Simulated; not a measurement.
Consider vertical energies of changing the electron count of CH5NSeSi, SMILES N=C[SiH2][SeH] (the Python package of the program (0.2.0)).

`ch5nsesi.xyz`
```text
9

N     0.01030    1.62050   -0.29590
C     0.27680    0.53910   -0.83660
Si    0.35280   -0.96740    0.19860
Se   -1.57310   -1.37230    1.15640
H    -0.09710    2.50940   -0.90250
H     0.49110    0.49010   -1.89980
H     1.41360   -0.76130    1.27340
H     0.81780   -2.09790   -0.62710
H    -1.60370   -0.00650    1.91660
```

The script, `run_ip.py`:
```python
import dft

SETTINGS = {
    "basis": "def2-SVPD",
    "xc": "r2scan",
}


def total_energy(molecule, charge=0, unpaired=0):
    calc = (
        molecule.calculation()
        .basis(gaussian=SETTINGS["basis"])
        .functional(SETTINGS["xc"])
    )
    if charge:
        calc = calc.charge(charge)
    if unpaired:
        calc = calc.spin("collinear", total=unpaired)
    report = calc.run(threads=1, backend="cpu").report
    if report["published_state_doubts"]:
        print("  doubts:", report["published_state_doubts"])
    return report["free_energy_ev"]


def main() -> None:
    mol = dft.Crystal.molecule_from_extxyz("ch5nsesi.xyz")

    parent = total_energy(mol, 0, 0)
    cation = total_energy(mol, 1, 1)
    print(f"E(N)   = {parent:.5f} eV")
    print(f"E(N-1) = {cation:.5f} eV  (1 unpaired)")
    print(f"vertical ionisation energy {cation - parent:.3f} eV")
    anion = total_energy(mol, -1, 1)
    print(f"E(N+1) = {anion:.5f} eV  (1 unpaired)")
    print(f"vertical electron affinity {parent - anion:.3f} eV" + ("" if anion < parent else " (unbound in this basis)"))
    print(f"fundamental gap IP - EA = {cation + anion - 2 * parent:.3f} eV")


if __name__ == "__main__":
    main()
```

What does it cost to change the electron count at this fixed geometry?

At this unrelaxed geometry removing an electron costs 8.66 eV and an added one is unbound in this basis (by 0.29 eV).

What the script printed:

`python run_ip.py` gives:
```text
E(N)   = -75820.60549 eV
E(N-1) = -75811.94395 eV  (1 unpaired)
vertical ionisation energy 8.662 eV
E(N+1) = -75820.31818 eV  (1 unpaired)
vertical electron affinity -0.287 eV (unbound in this basis)
fundamental gap IP - EA = 8.949 eV
```

Notes:
- Total energies depend on the basis set; only differences at equal settings carry meaning.
- The geometry is a force-field or estimated start, not a minimum of this method, and the basis set is short of its limit. All parts are taken at fixed geometry, without zero-point energy. At an unrelaxed start these energies can be a whole eV from those at the minimum, and a small affinity can change sign.
- A negative electron affinity means that the anion is unbound here; its size hangs on the basis and tends to about zero as the basis grows, and so does its part in any gap built on it.
- The whole script took 69 s on 1 thread of Intel(R) Xeon(R) Processor @ 2.30GHz, with other jobs on the host, peak memory 0.5 GiB.
